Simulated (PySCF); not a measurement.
# IrF6−: ligand-field states, spin distribution, part 2 of 3

PySCF 2.14.0. Atoms count from 0.

## Step 4: Spin distribution: unrestricted DFT, spin states

The job: settings as JSON, then the geometry in Å.

```
{"job": {"kind": "spin", "xc": "BP86"}, "charge": -1, "metal": "Ir", "open_shell": "d4"}
Ir     0.000000     0.000000     0.000000
F     -0.000000     1.884946     0.000000
F      0.000000    -1.884946    -0.000000
F     -0.000000    -0.000000     1.884946
F      0.000000     0.000000    -1.884946
F      1.884946     0.000000    -0.000000
F     -1.884946    -0.000000     0.000000
```


The log of the run:

```text
multiplicity 5
final grid: 85216 points
cycle   1  E = -18435.0415822296  dE =  5.826e-01  |g| = 1.405e+00  |ddm| = 1.933e+00
cycle   2  E = -18429.1773590095  dE =  5.864e+00  |g| = 3.547e+00  |ddm| = 5.652e+00
cycle   3  E = -18435.1419919604  dE = -5.965e+00  |g| = 1.283e+00  |ddm| = 5.502e+00
cycle   4  E = -18435.6674666666  dE = -5.255e-01  |g| = 5.017e-01  |ddm| = 1.889e+00
cycle   5  E = -18435.7155787554  dE = -4.811e-02  |g| = 3.440e-01  |ddm| = 1.573e+00
cycle   6  E = -18435.7110388143  dE =  4.540e-03  |g| = 3.484e-01  |ddm| = 1.521e+00
cycle   7  E = -18435.7507639476  dE = -3.973e-02  |g| = 1.395e-01  |ddm| = 1.498e+00
cycle   8  E = -18435.7483577760  dE =  2.406e-03  |g| = 1.577e-01  |ddm| = 1.586e+00
cycle   9  E = -18435.7522887556  dE = -3.931e-03  |g| = 1.236e-01  |ddm| = 4.723e-01
cycle  10  E = -18435.7525244808  dE = -2.357e-04  |g| = 1.209e-01  |ddm| = 1.418e+00
cycle  11  E = -18435.7523175622  dE =  2.069e-04  |g| = 1.228e-01  |ddm| = 1.267e+00
cycle  12  E = -18435.7526831291  dE = -3.656e-04  |g| = 1.182e-01  |ddm| = 4.261e-01
cycle  13  E = -18435.7526784286  dE =  4.700e-06  |g| = 1.183e-01  |ddm| = 1.291e-02
cycle  14  E = -18435.7526548269  dE =  2.360e-05  |g| = 1.182e-01  |ddm| = 4.248e-01
cycle  15  E = -18435.7533707252  dE = -7.159e-04  |g| = 1.113e-01  |ddm| = 1.509e+00
cycle  16  E = -18435.7522616036  dE =  1.109e-03  |g| = 1.229e-01  |ddm| = 1.592e+00
cycle  17  E = -18435.7528682476  dE = -6.066e-04  |g| = 1.171e-01  |ddm| = 1.830e-01
cycle  18  E = -18435.7530433262  dE = -1.751e-04  |g| = 1.150e-01  |ddm| = 1.289e+00
cycle  19  E = -18435.7536277621  dE = -5.844e-04  |g| = 1.093e-01  |ddm| = 1.151e+00
cycle  20  E = -18435.7527419744  dE =  8.858e-04  |g| = 1.179e-01  |ddm| = 1.545e+00
cycle  21  E = -18435.7527876640  dE = -4.569e-05  |g| = 1.171e-01  |ddm| = 2.094e-01
cycle  22  E = -18435.7532644943  dE = -4.768e-04  |g| = 1.129e-01  |ddm| = 1.095e+00
cycle  23  E = -18435.7531036150  dE =  1.609e-04  |g| = 1.144e-01  |ddm| = 1.309e+00
cycle  24  E = -18435.7530939862  dE =  9.629e-06  |g| = 1.148e-01  |ddm| = 1.984e-01
cycle  25  E = -18435.7529930227  dE =  1.010e-04  |g| = 1.149e-01  |ddm| = 4.452e-01
cycle  26  E = -18435.7533387453  dE = -3.457e-04  |g| = 1.118e-01  |ddm| = 1.493e+00
cycle  27  E = -18435.7533224164  dE =  1.633e-05  |g| = 1.113e-01  |ddm| = 2.910e-01
cycle  28  E = -18435.7532729463  dE =  4.947e-05  |g| = 1.124e-01  |ddm| = 2.216e-01
cycle  29  E = -18435.7533264605  dE = -5.351e-05  |g| = 1.122e-01  |ddm| = 1.283e+00
cycle  30  E = -18435.7530532902  dE =  2.732e-04  |g| = 1.146e-01  |ddm| = 1.584e+00
cycle  31  E = -18435.7528220591  dE =  2.312e-04  |g| = 1.165e-01  |ddm| = 4.150e-01
cycle  32  E = -18435.7529123420  dE = -9.028e-05  |g| = 1.156e-01  |ddm| = 6.802e-02
cycle  33  E = -18435.7533009746  dE = -3.886e-04  |g| = 1.122e-01  |ddm| = 9.821e-01
cycle  34  E = -18435.7533205429  dE = -1.957e-05  |g| = 1.115e-01  |ddm| = 1.819e-01
cycle  35  E = -18435.7532781514  dE =  4.239e-05  |g| = 1.117e-01  |ddm| = 1.084e+00
cycle  36  E = -18435.7530329264  dE =  2.452e-04  |g| = 1.150e-01  |ddm| = 1.579e+00
cycle  37  E = -18435.7527700118  dE =  2.629e-04  |g| = 1.177e-01  |ddm| = 3.809e-02
cycle  38  E = -18435.7525373912  dE =  2.326e-04  |g| = 1.200e-01  |ddm| = 1.536e-02
cycle  39  E = -18435.7523040960  dE =  2.333e-04  |g| = 1.222e-01  |ddm| = 7.954e-02
cycle  40  E = -18435.7521671857  dE =  1.369e-04  |g| = 1.234e-01  |ddm| = 7.373e-02
SCF not converged, last energy = -18435.7521671857
restart with level shift 0.25
final grid: 85216 points
cycle   1  E = -18435.6898381350  dE = -6.569e-02  |g| = 4.706e-01  |ddm| = 7.901e-01
cycle   2  E = -18435.5794665236  dE =  1.104e-01  |g| = 7.947e-01  |ddm| = 8.112e-01
cycle   3  E = -18435.7381697901  dE = -1.587e-01  |g| = 2.131e-01  |ddm| = 3.749e-01
cycle   4  E = -18435.7576178225  dE = -1.945e-02  |g| = 2.241e-02  |ddm| = 1.401e-01
cycle   5  E = -18435.7582362092  dE = -6.184e-04  |g| = 1.753e-02  |ddm| = 3.265e-02
cycle   6  E = -18435.7583940730  dE = -1.579e-04  |g| = 5.975e-03  |ddm| = 1.918e-02
cycle   7  E = -18435.7584199534  dE = -2.588e-05  |g| = 2.133e-03  |ddm| = 7.632e-03
cycle   8  E = -18435.7584253801  dE = -5.427e-06  |g| = 9.687e-04  |ddm| = 3.682e-03
cycle   9  E = -18435.7584268030  dE = -1.423e-06  |g| = 5.711e-04  |ddm| = 2.103e-03
cycle  10  E = -18435.7584272607  dE = -4.577e-07  |g| = 4.513e-04  |ddm| = 1.130e-03
level shift removed, Fock matrix diagonalised once more
converged SCF energy = -18435.7584272607
multiplicity 3
final grid: 85216 points
cycle   1  E = -18435.4968150028  dE =  2.468e-01  |g| = 1.022e+00  |ddm| = 1.496e+00
cycle   2  E = -18431.9287449085  dE =  3.568e+00  |g| = 2.832e+00  |ddm| = 5.348e+00
cycle   3  E = -18435.7429813034  dE = -3.814e+00  |g| = 5.841e-01  |ddm| = 5.217e+00
cycle   4  E = -18435.7816298313  dE = -3.865e-02  |g| = 4.896e-01  |ddm| = 1.306e+00
cycle   5  E = -18435.8436920368  dE = -6.206e-02  |g| = 2.557e-01  |ddm| = 1.179e+00
cycle   6  E = -18435.8588638219  dE = -1.517e-02  |g| = 1.705e-01  |ddm| = 1.167e+00
cycle   7  E = -18435.8629827370  dE = -4.119e-03  |g| = 1.332e-01  |ddm| = 1.160e+00
cycle   8  E = -18435.8658265131  dE = -2.844e-03  |g| = 1.067e-01  |ddm| = 1.158e+00
cycle   9  E = -18435.8669279837  dE = -1.101e-03  |g| = 9.079e-02  |ddm| = 1.156e+00
cycle  10  E = -18435.8655374497  dE =  1.391e-03  |g| = 1.062e-01  |ddm| = 1.159e+00
cycle  11  E = -18435.8674087129  dE = -1.871e-03  |g| = 8.779e-02  |ddm| = 1.159e+00
cycle  12  E = -18435.8663793314  dE =  1.029e-03  |g| = 9.650e-02  |ddm| = 1.159e+00
cycle  13  E = -18435.8668515836  dE = -4.723e-04  |g| = 9.343e-02  |ddm| = 1.159e+00
cycle  14  E = -18435.8680138824  dE = -1.162e-03  |g| = 8.329e-02  |ddm| = 2.200e-01
cycle  15  E = -18435.8688665353  dE = -8.527e-04  |g| = 7.366e-02  |ddm| = 1.299e-01
cycle  16  E = -18435.8702009766  dE = -1.334e-03  |g| = 5.445e-02  |ddm| = 3.228e-01
cycle  17  E = -18435.8679615799  dE =  2.239e-03  |g| = 8.177e-02  |ddm| = 7.895e-01
cycle  18  E = -18435.8699402935  dE = -1.979e-03  |g| = 5.954e-02  |ddm| = 1.156e+00
cycle  19  E = -18435.8679208108  dE =  2.019e-03  |g| = 8.303e-02  |ddm| = 1.059e+00
cycle  20  E = -18435.8682702976  dE = -3.495e-04  |g| = 7.937e-02  |ddm| = 2.674e-01
cycle  21  E = -18435.8697085863  dE = -1.438e-03  |g| = 6.213e-02  |ddm| = 3.153e-01
cycle  22  E = -18435.8703477728  dE = -6.392e-04  |g| = 5.187e-02  |ddm| = 7.349e-01
cycle  23  E = -18435.8707977545  dE = -4.500e-04  |g| = 4.348e-02  |ddm| = 4.389e-01
cycle  24  E = -18435.8702137756  dE =  5.840e-04  |g| = 5.409e-02  |ddm| = 3.131e-01
cycle  25  E = -18435.8664233308  dE =  3.790e-03  |g| = 9.747e-02  |ddm| = 1.122e+00
cycle  26  E = -18435.8704144436  dE = -3.991e-03  |g| = 5.055e-02  |ddm| = 9.588e-01
cycle  27  E = -18435.8683596334  dE =  2.055e-03  |g| = 8.335e-02  |ddm| = 1.153e+00
cycle  28  E = -18435.8700666503  dE = -1.707e-03  |g| = 5.736e-02  |ddm| = 8.503e-01
cycle  29  E = -18435.8689795994  dE =  1.087e-03  |g| = 6.986e-02  |ddm| = 1.041e+00
cycle  30  E = -18435.8701485180  dE = -1.169e-03  |g| = 5.593e-02  |ddm| = 9.818e-01
cycle  31  E = -18435.8709273230  dE = -7.788e-04  |g| = 4.012e-02  |ddm| = 4.209e-01
cycle  32  E = -18435.8706341395  dE =  2.932e-04  |g| = 4.665e-02  |ddm| = 2.243e-01
cycle  33  E = -18435.8707410780  dE = -1.069e-04  |g| = 4.458e-02  |ddm| = 1.025e-01
cycle  34  E = -18435.8678353298  dE =  2.906e-03  |g| = 8.401e-02  |ddm| = 5.598e-01
cycle  35  E = -18435.8696214408  dE = -1.786e-03  |g| = 6.511e-02  |ddm| = 1.152e+00
cycle  36  E = -18435.8688387714  dE =  7.827e-04  |g| = 7.328e-02  |ddm| = 1.159e+00
cycle  37  E = -18435.8681924480  dE =  6.463e-04  |g| = 8.462e-02  |ddm| = 1.143e+00
cycle  38  E = -18435.8692418490  dE = -1.049e-03  |g| = 6.799e-02  |ddm| = 1.159e+00
cycle  39  E = -18435.8680409142  dE =  1.201e-03  |g| = 8.136e-02  |ddm| = 1.158e+00
cycle  40  E = -18435.8701968570  dE = -2.156e-03  |g| = 5.432e-02  |ddm| = 3.666e-01
SCF not converged, last energy = -18435.8701968570
restart with level shift 0.25
final grid: 85216 points
cycle   1  E = -18435.8222353460  dE = -7.861e-02  |g| = 3.859e-01  |ddm| = 7.221e-01
cycle   2  E = -18435.7441914866  dE =  7.804e-02  |g| = 6.693e-01  |ddm| = 6.597e-01
cycle   3  E = -18435.8567817419  dE = -1.126e-01  |g| = 1.744e-01  |ddm| = 3.114e-01
cycle   4  E = -18435.8697343820  dE = -1.295e-02  |g| = 1.612e-02  |ddm| = 1.121e-01
cycle   5  E = -18435.8701141605  dE = -3.798e-04  |g| = 9.739e-03  |ddm| = 2.554e-02
cycle   6  E = -18435.8702013095  dE = -8.715e-05  |g| = 3.859e-03  |ddm| = 1.277e-02
cycle   7  E = -18435.8702206400  dE = -1.933e-05  |g| = 2.099e-03  |ddm| = 6.014e-03
cycle   8  E = -18435.8702267896  dE = -6.150e-06  |g| = 1.085e-03  |ddm| = 3.101e-03
cycle   9  E = -18435.8702285069  dE = -1.717e-06  |g| = 8.357e-04  |ddm| = 1.754e-03
cycle  10  E = -18435.8702291863  dE = -6.795e-07  |g| = 5.463e-04  |ddm| = 9.576e-04
level shift removed, Fock matrix diagonalised once more
converged SCF energy = -18435.8702291863
multiplicity 1
final grid: 85216 points
cycle   1  E = -18435.0709670161  dE =  6.165e-01  |g| = 1.404e+00  |ddm| = 1.796e+00
cycle   2  E = -18427.8640847503  dE =  7.207e+00  |g| = 3.643e+00  |ddm| = 6.491e+00
cycle   3  E = -18435.1826611678  dE = -7.319e+00  |g| = 1.386e+00  |ddm| = 6.372e+00
cycle   4  E = -18435.8041121087  dE = -6.215e-01  |g| = 3.179e-01  |ddm| = 1.735e+00
cycle   5  E = -18435.7782329877  dE =  2.588e-02  |g| = 3.983e-01  |ddm| = 1.656e+00
cycle   6  E = -18435.8233055263  dE = -4.507e-02  |g| = 1.867e-01  |ddm| = 1.643e+00
cycle   7  E = -18435.8203661441  dE =  2.939e-03  |g| = 1.824e-01  |ddm| = 1.298e+00
cycle   8  E = -18435.8094736652  dE =  1.089e-02  |g| = 2.456e-01  |ddm| = 1.633e+00
cycle   9  E = -18435.8147229402  dE = -5.249e-03  |g| = 2.183e-01  |ddm| = 1.634e+00
cycle  10  E = -18435.8226783017  dE = -7.955e-03  |g| = 1.734e-01  |ddm| = 4.544e-01
cycle  11  E = -18435.8197887473  dE =  2.890e-03  |g| = 1.798e-01  |ddm| = 4.798e-01
cycle  12  E = -18435.8154039898  dE =  4.385e-03  |g| = 2.123e-01  |ddm| = 1.635e+00
cycle  13  E = -18435.8184478288  dE = -3.044e-03  |g| = 1.907e-01  |ddm| = 7.795e-02
cycle  14  E = -18435.8373892907  dE = -1.894e-02  |g| = 1.004e-01  |ddm| = 1.473e+00
cycle  15  E = -18435.8246595461  dE =  1.273e-02  |g| = 1.668e-01  |ddm| = 1.421e+00
cycle  16  E = -18435.8319477482  dE = -7.288e-03  |g| = 1.394e-01  |ddm| = 1.387e+00
cycle  17  E = -18435.8353921165  dE = -3.444e-03  |g| = 1.112e-01  |ddm| = 2.620e-01
cycle  18  E = -18435.8384995638  dE = -3.107e-03  |g| = 9.740e-02  |ddm| = 1.576e+00
cycle  19  E = -18435.8404463402  dE = -1.947e-03  |g| = 1.413e-01  |ddm| = 1.443e+00
cycle  20  E = -18435.8578136360  dE = -1.737e-02  |g| = 8.840e-02  |ddm| = 9.282e-01
cycle  21  E = -18435.8588196848  dE = -1.006e-03  |g| = 8.701e-02  |ddm| = 4.893e-01
cycle  22  E = -18435.8433705342  dE =  1.545e-02  |g| = 1.427e-01  |ddm| = 1.147e+00
cycle  23  E = -18435.8622998067  dE = -1.893e-02  |g| = 5.704e-02  |ddm| = 6.714e-01
cycle  24  E = -18435.8627534464  dE = -4.536e-04  |g| = 4.796e-02  |ddm| = 1.927e-01
cycle  25  E = -18435.8619323140  dE =  8.211e-04  |g| = 5.737e-02  |ddm| = 3.635e-01
cycle  26  E = -18435.8593538534  dE =  2.578e-03  |g| = 8.653e-02  |ddm| = 7.993e-01
cycle  27  E = -18435.8616652816  dE = -2.311e-03  |g| = 6.143e-02  |ddm| = 1.028e+00
cycle  28  E = -18435.8634138597  dE = -1.749e-03  |g| = 3.564e-02  |ddm| = 4.018e-01
cycle  29  E = -18435.8634001358  dE =  1.372e-05  |g| = 3.099e-02  |ddm| = 2.186e-01
cycle  30  E = -18435.8619478417  dE =  1.452e-03  |g| = 5.629e-02  |ddm| = 4.560e-01
cycle  31  E = -18435.8617336531  dE =  2.142e-04  |g| = 5.355e-02  |ddm| = 7.337e-01
cycle  32  E = -18435.8479417768  dE =  1.379e-02  |g| = 1.342e-01  |ddm| = 1.176e+00
cycle  33  E = -18435.8636270375  dE = -1.569e-02  |g| = 1.959e-02  |ddm| = 1.299e+00
cycle  34  E = -18435.8631574668  dE =  4.696e-04  |g| = 3.534e-02  |ddm| = 2.375e-01
cycle  35  E = -18435.8630994040  dE =  5.806e-05  |g| = 4.079e-02  |ddm| = 4.569e-01
cycle  36  E = -18435.8633782663  dE = -2.789e-04  |g| = 3.307e-02  |ddm| = 1.014e-01
cycle  37  E = -18435.8634885400  dE = -1.103e-04  |g| = 2.972e-02  |ddm| = 8.915e-02
cycle  38  E = -18435.8631517742  dE =  3.368e-04  |g| = 3.857e-02  |ddm| = 7.238e-02
cycle  39  E = -18435.8629880198  dE =  1.638e-04  |g| = 4.232e-02  |ddm| = 4.792e-02
cycle  40  E = -18435.8572025542  dE =  5.785e-03  |g| = 9.768e-02  |ddm| = 1.159e+00
SCF not converged, last energy = -18435.8572025542
restart with level shift 0.25
final grid: 85216 points
cycle   1  E = -18435.7737525043  dE = -8.628e-02  |g| = 4.237e-01  |ddm| = 7.523e-01
cycle   2  E = -18435.6704404081  dE =  1.033e-01  |g| = 7.541e-01  |ddm| = 7.245e-01
cycle   3  E = -18435.8131378986  dE = -1.427e-01  |g| = 2.035e-01  |ddm| = 3.430e-01
cycle   4  E = -18435.8303697761  dE = -1.723e-02  |g| = 2.000e-02  |ddm| = 1.254e-01
cycle   5  E = -18435.8307880538  dE = -4.183e-04  |g| = 9.165e-03  |ddm| = 2.550e-02
cycle   6  E = -18435.8308582997  dE = -7.025e-05  |g| = 4.367e-03  |ddm| = 9.382e-03
cycle   7  E = -18435.8308715015  dE = -1.320e-05  |g| = 2.036e-03  |ddm| = 4.208e-03
cycle   8  E = -18435.8308743839  dE = -2.882e-06  |g| = 1.084e-03  |ddm| = 1.670e-03
cycle   9  E = -18435.8308750334  dE = -6.495e-07  |g| = 7.078e-04  |ddm| = 7.641e-04
level shift removed, Fock matrix diagonalised once more
converged SCF energy = -18435.8308750334
```

Wall time 2.3 min (1 thread of Arm Neoverse V1, shared host); peak memory 0.85 GiB.

## Step 5: Spin distribution: unrestricted DFT, spin states

The job, as its differences from that of step 4:

```diff
@@ -1,2 +1,2 @@
-{"job": {"kind": "spin", "xc": "BP86"}, "charge": -1, "metal": "Ir", "open_shell": "d4"}
+{"job": {"kind": "spin", "xc": "TPSSh"}, "charge": -1, "metal": "Ir", "open_shell": "d4"}
 Ir     0.000000     0.000000     0.000000
```

Method: unrestricted DFT energies of the spin multiplicities at one geometry, beside CASSCF and NEVPT2 of the metal shell.

The log of the run:

```text
multiplicity 5
final grid: 85216 points
cycle   1  E = -18430.2695178319  dE =  9.592e-02  |g| = 7.400e-01  |ddm| = 9.018e-01
cycle   2  E = -18428.9111141198  dE =  1.358e+00  |g| = 1.941e+00  |ddm| = 3.869e+00
cycle   3  E = -18430.4428689562  dE = -1.532e+00  |g| = 2.665e-01  |ddm| = 3.747e+00
cycle   4  E = -18430.4494609200  dE = -6.592e-03  |g| = 2.134e-01  |ddm| = 3.639e-01
cycle   5  E = -18430.4650217795  dE = -1.556e-02  |g| = 4.660e-02  |ddm| = 1.871e-01
cycle   6  E = -18430.4655002839  dE = -4.785e-04  |g| = 2.789e-02  |ddm| = 6.850e-02
cycle   7  E = -18430.4657539513  dE = -2.537e-04  |g| = 8.875e-03  |ddm| = 3.728e-02
cycle   8  E = -18430.4657812490  dE = -2.730e-05  |g| = 2.412e-03  |ddm| = 1.342e-02
cycle   9  E = -18430.4657844197  dE = -3.171e-06  |g| = 9.262e-04  |ddm| = 6.694e-03
cycle  10  E = -18430.4657860523  dE = -1.633e-06  |g| = 9.129e-04  |ddm| = 7.529e-03
cycle  11  E = -18430.4657873009  dE = -1.249e-06  |g| = 9.151e-04  |ddm| = 5.725e-03
cycle  12  E = -18430.4657764710  dE =  1.083e-05  |g| = 8.828e-04  |ddm| = 5.150e-02
cycle  13  E = -18430.4657683736  dE =  8.097e-06  |g| = 9.567e-04  |ddm| = 4.200e-02
cycle  14  E = -18430.4657537846  dE =  1.459e-05  |g| = 2.818e-03  |ddm| = 7.329e-02
cycle  15  E = -18430.4657059501  dE =  4.783e-05  |g| = 9.777e-03  |ddm| = 1.999e-01
cycle  16  E = -18430.4657488573  dE = -4.291e-05  |g| = 3.231e-03  |ddm| = 1.686e-01
cycle  17  E = -18430.4657445598  dE =  4.298e-06  |g| = 3.728e-03  |ddm| = 2.810e-02
cycle  18  E = -18430.4657436500  dE =  9.097e-07  |g| = 3.888e-03  |ddm| = 4.556e-03
cycle  19  E = -18430.4657456998  dE = -2.050e-06  |g| = 3.444e-03  |ddm| = 7.664e-03
cycle  20  E = -18430.4657537936  dE = -8.094e-06  |g| = 1.955e-03  |ddm| = 4.319e-02
cycle  21  E = -18430.4657603521  dE = -6.559e-06  |g| = 1.585e-03  |ddm| = 4.270e-02
cycle  22  E = -18430.4657592193  dE =  1.133e-06  |g| = 1.525e-03  |ddm| = 7.937e-03
cycle  23  E = -18430.4657415387  dE =  1.768e-05  |g| = 3.133e-03  |ddm| = 1.647e-01
cycle  24  E = -18430.4657331043  dE =  8.434e-06  |g| = 6.350e-03  |ddm| = 1.274e-01
cycle  25  E = -18430.4657398016  dE = -6.697e-06  |g| = 3.668e-03  |ddm| = 9.520e-02
cycle  26  E = -18430.4657445120  dE = -4.710e-06  |g| = 1.684e-03  |ddm| = 3.497e-02
cycle  27  E = -18430.4657455888  dE = -1.077e-06  |g| = 4.302e-04  |ddm| = 1.796e-03
cycle  28  E = -18430.4657447470  dE =  8.419e-07  |g| = 1.232e-03  |ddm| = 2.485e-02
cycle  29  E = -18430.4657453017  dE = -5.547e-07  |g| = 4.311e-04  |ddm| = 1.075e-03
converged SCF energy = -18430.4657453017
multiplicity 3
final grid: 85216 points
cycle   1  E = -18430.4672735527  dE =  1.823e-02  |g| = 5.600e-01  |ddm| = 7.815e-01
cycle   2  E = -18429.9802656810  dE =  4.870e-01  |g| = 1.328e+00  |ddm| = 1.188e+00
cycle   3  E = -18430.5753271136  dE = -5.951e-01  |g| = 1.188e-01  |ddm| = 8.035e-01
cycle   4  E = -18430.5786464604  dE = -3.319e-03  |g| = 7.048e-02  |ddm| = 1.211e-01
cycle   5  E = -18430.5802235550  dE = -1.577e-03  |g| = 2.076e-02  |ddm| = 5.824e-02
cycle   6  E = -18430.5803635777  dE = -1.400e-04  |g| = 5.686e-03  |ddm| = 1.499e-02
cycle   7  E = -18430.5803736288  dE = -1.005e-05  |g| = 2.719e-04  |ddm| = 3.597e-03
cycle   8  E = -18430.5803736671  dE = -3.832e-08  |g| = 1.374e-04  |ddm| = 3.430e-04
converged SCF energy = -18430.5803736671
multiplicity 1
final grid: 85216 points
cycle   1  E = -18430.0262004402  dE =  4.020e-01  |g| = 1.125e+00  |ddm| = 1.705e+00
cycle   2  E = -18428.7505230843  dE =  1.276e+00  |g| = 2.295e+00  |ddm| = 2.334e+00
cycle   3  E = -18430.4225321883  dE = -1.672e+00  |g| = 5.676e-01  |ddm| = 1.261e+00
cycle   4  E = -18430.4300471932  dE = -7.515e-03  |g| = 5.702e-01  |ddm| = 1.696e+00
cycle   5  E = -18430.5220728716  dE = -9.203e-02  |g| = 2.087e-01  |ddm| = 1.660e+00
cycle   6  E = -18430.5310778918  dE = -9.005e-03  |g| = 1.396e-01  |ddm| = 1.517e-01
cycle   7  E = -18430.5421952831  dE = -1.112e-02  |g| = 7.415e-02  |ddm| = 7.436e-01
cycle   8  E = -18430.5437918710  dE = -1.597e-03  |g| = 9.514e-02  |ddm| = 3.330e-01
cycle   9  E = -18430.5455296530  dE = -1.738e-03  |g| = 8.145e-02  |ddm| = 1.162e-01
cycle  10  E = -18430.5506509995  dE = -5.121e-03  |g| = 5.316e-02  |ddm| = 2.696e-01
cycle  11  E = -18430.5579626416  dE = -7.312e-03  |g| = 5.050e-02  |ddm| = 2.805e-01
cycle  12  E = -18430.5566996890  dE =  1.263e-03  |g| = 4.225e-02  |ddm| = 5.773e-02
cycle  13  E = -18430.5505295849  dE =  6.170e-03  |g| = 2.098e-02  |ddm| = 3.293e-01
cycle  14  E = -18430.5498173750  dE =  7.122e-04  |g| = 3.119e-02  |ddm| = 1.627e-01
cycle  15  E = -18430.5499943670  dE = -1.770e-04  |g| = 1.872e-02  |ddm| = 8.248e-02
cycle  16  E = -18430.5494822987  dE =  5.121e-04  |g| = 1.386e-02  |ddm| = 8.574e-02
cycle  17  E = -18430.5491895333  dE =  2.928e-04  |g| = 1.802e-02  |ddm| = 9.969e-02
cycle  18  E = -18430.5492062515  dE = -1.672e-05  |g| = 1.447e-02  |ddm| = 3.971e-02
cycle  19  E = -18430.5489798429  dE =  2.264e-04  |g| = 6.291e-03  |ddm| = 1.166e-01
cycle  20  E = -18430.5490185199  dE = -3.868e-05  |g| = 4.443e-03  |ddm| = 3.598e-02
cycle  21  E = -18430.5490302688  dE = -1.175e-05  |g| = 2.504e-03  |ddm| = 2.106e-02
cycle  22  E = -18430.5490358878  dE = -5.619e-06  |g| = 1.108e-03  |ddm| = 2.338e-02
cycle  23  E = -18430.5490496736  dE = -1.379e-05  |g| = 1.535e-03  |ddm| = 1.401e-02
cycle  24  E = -18430.5490491426  dE =  5.310e-07  |g| = 1.556e-03  |ddm| = 3.166e-03
cycle  25  E = -18430.5490393550  dE =  9.788e-06  |g| = 1.187e-03  |ddm| = 7.770e-03
cycle  26  E = -18430.5490328705  dE =  6.484e-06  |g| = 8.034e-04  |ddm| = 7.105e-03
cycle  27  E = -18430.5490308820  dE =  1.988e-06  |g| = 4.989e-04  |ddm| = 9.049e-03
cycle  28  E = -18430.5490330252  dE = -2.143e-06  |g| = 6.470e-04  |ddm| = 4.238e-03
cycle  29  E = -18430.5490303869  dE =  2.638e-06  |g| = 4.263e-04  |ddm| = 6.326e-03
cycle  30  E = -18430.5490296107  dE =  7.763e-07  |g| = 4.112e-04  |ddm| = 5.390e-03
converged SCF energy = -18430.5490296107
```

Wall time 2.3 min (1 thread of Arm Neoverse V1, shared host); peak memory 0.82 GiB.

(Part 2 of 3 ends here.)
